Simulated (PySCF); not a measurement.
# SiOI₂: stationary points from several starts

Which structure of SiOI₂ lies lowest? The starts are trigonal planar, trigonal pyramidal, T-shaped (ligand arrangement 1) and T-shaped (ligand arrangement 2); the spin state tried: singlet. 

Program: PySCF 2.14.0. Level of theory: PBE, basis Si def2-SVP, O def2-SVP, I def2-SVP with ECP28, scalar-relativistic core potentials, no spin–orbit coupling, density fitting. These are calculated values, not measurements.

### 1 The starting structure

4 atoms, charge 0, spin multiplicity 1.

Bond lengths: Si1–O2 1.640 Å, Si1–I3 2.490 Å, Si1–I4 2.490 Å. Angles: O2–Si1–I3 120.0°, O2–Si1–I4 120.0°, I3–Si1–I4 120.0°.

Z-matrix (Å, degrees; charge 0 multiplicity 1):
```
Si
O  1 1.6400
I  1 2.4900 2 120.00
I  1 2.4900 2 120.00 3 180.00
```

### 2 Relaxing the singlet from the trigonal planar start

The steps below are one call of a driver around PySCF. For each, scf.py gives the equivalent set-up of the SCF; relaxations use the driver's own optimiser. Before each start the driver seeks the lowest SCF state from one or more starting densities and follows internal instabilities, so scf.py alone need not reach the same state.

The program finds C2v symmetry in the start, which this walk keeps. Threshold on the gradient: 0.0003 Eh/bohr, with a further test on the energy change.

scf.py reads:

```python
from pyscf import gto, scf, dft
mol = gto.M(atom='''
Si    -0.486532    -0.842698    -0.000000
O     -1.306541    -2.262993    -0.000000
I      2.003466    -0.842700     0.000000
I     -1.731532     1.313704     0.000000''',
    basis={'Si': 'def2-SVP', 'O': 'def2-SVP', 'I': 'def2-SVP'},
    ecp={'I': 'def2-SVP'},
    charge=0, spin=0)
mf = dft.RKS(mol, xc='PBE')
mf.grids.atom_grid = (50, 194)
aux = {'Si': 'def2-universal-JKFIT', 'O': 'def2-universal-JKFIT', 'I': 'def2-universal-JKFIT'}
mf = mf.density_fit(auxbasis=aux)
mf.kernel()
```

Energy and gradient, step by step:

```
step  energy (Eh)  change (kJ/mol)  largest symmetric gradient (Eh/bohr)
   0  -959.791960             0.00                               0.05875
   1  -959.799285           -19.23                               0.02781
   2  -959.800861           -23.37                               0.00431
   3  -959.801329           -24.60                               0.00327
   4  -959.801386           -24.75                               0.00078
   5  -959.801388           -24.76                               0.00009
```

The walk needed 8.9 s of wall time on 4 threads, shared host.

Geometry (Å) and forces (eV/Å) at some steps:

```
step 0
Si  -0.487  -0.843   0.000  -1.626  -2.836   0.000
O   -1.307  -2.263   0.000   1.733   3.028   0.000
I    2.003  -0.843   0.000  -0.632   0.240   0.000
I   -1.732   1.314   0.000   0.526  -0.432   0.000
step 1
Si  -0.515  -0.891   0.000   0.828   1.429   0.000
O   -1.276  -2.210   0.000  -0.761  -1.313   0.000
I    1.956  -0.818   0.000  -0.417   0.167   0.000
I   -1.686   1.285   0.000   0.351  -0.282   0.000
step 3
Si  -0.524  -0.907   0.000  -0.087  -0.174   0.000
O   -1.300  -2.252   0.000   0.061   0.117   0.000
I    1.907  -0.751   0.000  -0.016   0.050   0.000
I   -1.604   1.275   0.000   0.042   0.006   0.000
step 5
Si  -0.530  -0.918   0.000   0.008  -0.010   0.000
O   -1.305  -2.261   0.000  -0.005   0.002   0.000
I    1.898  -0.733   0.000   0.004   0.007   0.000
I   -1.583   1.277   0.000  -0.007   0.002   0.000
```

It settles in C2v symmetry, 24.8 kJ/mol below the start, after 5 steps: Si–I 2.435 Å (×2), Si–O 1.550 Å; I–Si–I 111.2°, I–Si–O 124.4° (×2).

### 3 Vibrations and properties at this point

On the finer grid the gradient is checked again; gradients at displacements of ±0.01 bohr then give force constants and infrared intensities.

Changes to scf.py since step 2:

```diff
@@ -3,4 +3,4 @@
-Si    -0.486532    -0.842698    -0.000000
-O     -1.306541    -2.262993    -0.000000
-I      2.003466    -0.842700     0.000000
-I     -1.731532     1.313704     0.000000''',
+Si    -0.545424    -0.944701     0.000000
+O     -1.320248    -2.286735     0.000000
+I      1.882931    -0.754053     0.000000
+I     -1.594494     1.253640    -0.000000''',
@@ -11 +11 @@
-mf.grids.atom_grid = (50, 194)
+mf.grids.atom_grid = (75, 302)
```

The driver hands on the density of the step before, so the log starts near convergence.

SCF at the final geometry:

```text
init E= -959.801436244384
  HOMO = -0.248951663943479  LUMO = -0.132889698222617  gap/eV = 3.15821
cycle= 1 E= -959.801436242052  delta_E= 2.33e-09  |g|= 8.78e-05  |ddm|= 0.000176
  HOMO = -0.248964531842662  LUMO = -0.132900970954526  gap/eV = 3.15825
cycle= 2 E= -959.801436223675  delta_E= 1.84e-08  |g|= 0.000259  |ddm|= 0.000441
  HOMO = -0.248953555211566  LUMO = -0.132895008883477  gap/eV = 3.15811
cycle= 3 E= -959.801436243383  delta_E= -1.97e-08  |g|= 7.97e-05  |ddm|= 0.000328
  HOMO = -0.248954885699544  LUMO = -0.132893380331303  gap/eV = 3.15819
cycle= 4 E= -959.801436244927  delta_E= -1.54e-09  |g|= 1.37e-06  |ddm|= 7.38e-05
  HOMO = -0.248954821775057  LUMO = -0.132893343274965  gap/eV = 3.15819
cycle= 5 E= -959.801436244923  delta_E= 4.55e-12  |g|= 7.35e-08  |ddm|= 2.27e-06
  HOMO = -0.248954816894184  LUMO = -0.132893331532671  gap/eV = 3.15819
Extra cycle  E= -959.801436244924  delta_E= -1.36e-12  |g|= 1.55e-07  |ddm|= 2.88e-07
converged SCF energy = -959.801436244924
```

The whole step took 24 s.

Geometry: C2v; Si–I 2.436 Å (×2), Si–O 1.550 Å; I–Si–I 111.0°, I–Si–O 124.5° (×2).

Harmonic modes (main isotopes):

| symmetry | ω (cm⁻¹) | IR (km/mol) |
| --- | --- | --- |
| a1 | 86 | 0.0 |
| b2 | 122 | 25.3 |
| b1 | 219 | 13.9 |
| a1 | 273 | 3.9 |
| b2 | 407 | 189 |
| a1 | 1168 | 65.7 |

No imaginary mode, so this is a minimum.

Constants and moments:

| Property | Result |
| --- | --- |
| Dipole moment | 3.06 D |
| Highest occupied level | -6.77 eV |
| Lowest empty level | -3.62 eV |
| Rotational constants | 0.1016, 0.01648, 0.01418 cm⁻¹ |
| Zero-point energy | 13.6 kJ/mol |
| Principal polarisabilities | 45.3, 74.5, 117.2 bohr³ |
| Atomisation energy without zero-point energy | 1184 kJ/mol |
| Principal traceless quadrupole moments about the centre of mass | -12.84, 3.70, 9.14 D Å |
| Entropy at 298.15 K and 1 bar | 349.6 J/(mol K) |
| Heat capacity Cp at 298.15 K | 71.4 J/(mol K) |
| Enthalpy at 298.15 K above 0 K | 17.17 kJ/mol |
| Rotational symmetry number | 2 |

Charges (e) and bond orders:

```csv
atom,Mulliken,Löwdin,polar tensor,Mayer order to Si1
Si1,0.44,0.24,1.24,–
O2,-0.33,-0.32,-0.60,2.13
"I3,4",-0.06,0.04,-0.32,1.04
```

Outer orbital energies (eV). occupied: -9.64, -8.88, -8.48, -7.61, -7.37, -7.33, -7.31, -6.77; empty: -3.62, -2.86, 0.20, 0.27.

Mulliken populations on Si1: s 5.22, p 7.98, d 0.36.

### 4 Relaxation: trigonal pyramidal start, singlet

The program finds Cs symmetry in the start, which this walk keeps. The walk stops when the largest gradient is under 0.0003 Eh/bohr and the energy has settled too.

Changes to scf.py since step 3:

```diff
@@ -3,4 +3,4 @@
-Si    -0.545424    -0.944701     0.000000
-O     -1.320248    -2.286735     0.000000
-I      1.882931    -0.754053     0.000000
-I     -1.594494     1.253640    -0.000000''',
+Si    -0.429587    -0.744047    -1.037734
+O     -1.153598    -1.998041    -0.267834
+I      1.768945    -0.744081     0.131264
+I     -1.528841     1.159942     0.131269''',
@@ -11 +11 @@
-mf.grids.atom_grid = (75, 302)
+mf.grids.atom_grid = (50, 194)
```

The optimiser's trace:

```
step  energy (Eh)  change (kJ/mol)  largest symmetric gradient (Eh/bohr)
   0  -959.735082             0.00                               0.07153
   1  -959.767784           -85.86                               0.04457
   2  -959.788635          -140.60                               0.05157
   3  -959.797944          -165.05                               0.01801
   4  -959.800751          -172.41                               0.00719
   5  -959.801374          -174.05                               0.00347
   6  -959.801415          -174.16                               0.00127
   7  -959.801432          -174.20                               0.00039
   8  -959.801433          -174.20                               0.00010
```

The walk took 15 s.

After 8 steps and 174.2 kJ/mol it ends at C2v: Si–I 2.436 Å (×2), Si–O 1.549 Å; I–Si–I 111.1°, I–Si–O 124.4° (×2).

### 5 Relaxing the singlet from the T-shaped (ligand arrangement 1) start

The program finds Cs symmetry in the start, which this walk keeps. Threshold on the gradient: 0.0003 Eh/bohr, with a further test on the energy change.

Changes to scf.py since step 4:

```diff
@@ -3,4 +3,4 @@
-Si    -0.429587    -0.744047    -1.037734
-O     -1.153598    -1.998041    -0.267834
-I      1.768945    -0.744081     0.131264
-I     -1.528841     1.159942     0.131269''',
+Si    -0.972481     0.000000    -1.101263
+O     -2.611481     0.000000    -1.044063
+I     -0.972481     0.000000     1.388737
+I      1.516019     0.000000    -1.014363''',
```

The optimiser's trace:

```
step  energy (Eh)  change (kJ/mol)  largest symmetric gradient (Eh/bohr)
   0  -959.728082             0.00                               0.05823
   1  -959.759139           -81.54                               0.04124
   2  -959.786538          -153.48                               0.05446
   3  -959.796799          -180.42                               0.03037
   4  -959.800787          -190.89                               0.00990
   5  -959.801196          -191.96                               0.00329
   6  -959.801328          -192.31                               0.00176
   7  -959.801334          -192.32                               0.00038
   8  -959.801334          -192.32                               0.00004
```

The walk took 16 s.

After 8 steps and 192.3 kJ/mol it ends at C2v: Si–I 2.435 Å (×2), Si–O 1.550 Å; I–Si–I 110.9°, I–Si–O 124.5° (×2).

### 6 Relaxation: T-shaped (ligand arrangement 2) start, singlet

The program finds C2v symmetry in the start, which this walk keeps. Threshold on the gradient: 0.0003 Eh/bohr, with a further test on the energy change.

Changes to scf.py since step 5:

```diff
@@ -3,4 +3,4 @@
-Si    -0.972481     0.000000    -1.101263
-O     -2.611481     0.000000    -1.044063
-I     -0.972481     0.000000     1.388737
-I      1.516019     0.000000    -1.014363''',
+Si     0.000000     0.000000    -0.162158
+O      0.000000     0.000000     1.477842
+I      2.488500    -0.000000    -0.075258
+I     -2.488500     0.000000    -0.075258''',
```

The optimiser's trace:

```
step  energy (Eh)  change (kJ/mol)  largest symmetric gradient (Eh/bohr)
   0  -959.703815             0.00                               0.07270
   1  -959.731847           -73.60                               0.04017
   2  -959.748825          -118.17                               0.15220
   3  -959.761972          -152.69                               0.04842
   4  -959.771311          -177.21                               0.02629
   5  -959.786555          -217.23                               0.02730
   6  -959.796874          -244.33                               0.03919
   7  -959.800677          -254.31                               0.02421
   8  -959.801397          -256.20                               0.00895
   9  -959.801471          -256.39                               0.00175
  10  -959.801485          -256.43                               0.00043
  11  -959.801486          -256.43                               0.00005
```

The walk needed 27 s of wall time on 4 threads, shared host.

End point (C2v, 11 steps, 256.4 kJ/mol gained): Si–I 2.435 Å (×2), Si–O 1.550 Å; I–Si–I 111.0°, I–Si–O 124.5° (×2).

### 7 Summary of results

```
                                 quantity                                                               value
                           lowest minimum                                                        singlet, C2v
                                 geometry  Si–I 2.436 Å (×2), Si–O 1.550 Å; I–Si–I 111.0°, I–Si–O 124.5° (×2)
                       wavenumbers (cm⁻¹)          86 (a1), 122 (b2), 219 (b1), 273 (a1), 407 (b2), 1168 (a1)
                            dipole moment                                                              3.06 D
     highest occupied, lowest empty level                                                     -6.77, -3.62 eV
               polar-tensor charge of Si1                                                             +1.24 e
                        zero-point energy                                                         13.6 kJ/mol
                      entropy at 298.15 K                                                     349.6 J/(mol K)
atomisation energy (no zero-point energy)                                                         1184 kJ/mol
```

The lowest minimum found is the singlet of C2v symmetry. In the infrared the band at 407 cm⁻¹ (b2, mixed) leads. A search over typed starts can miss a lower isomer. The soft modes, below some 90 cm⁻¹, carry numerical noise of tens of cm⁻¹, and the entropy with them. Spin–orbit coupling is left out.

The search up to here took 1.8 min.
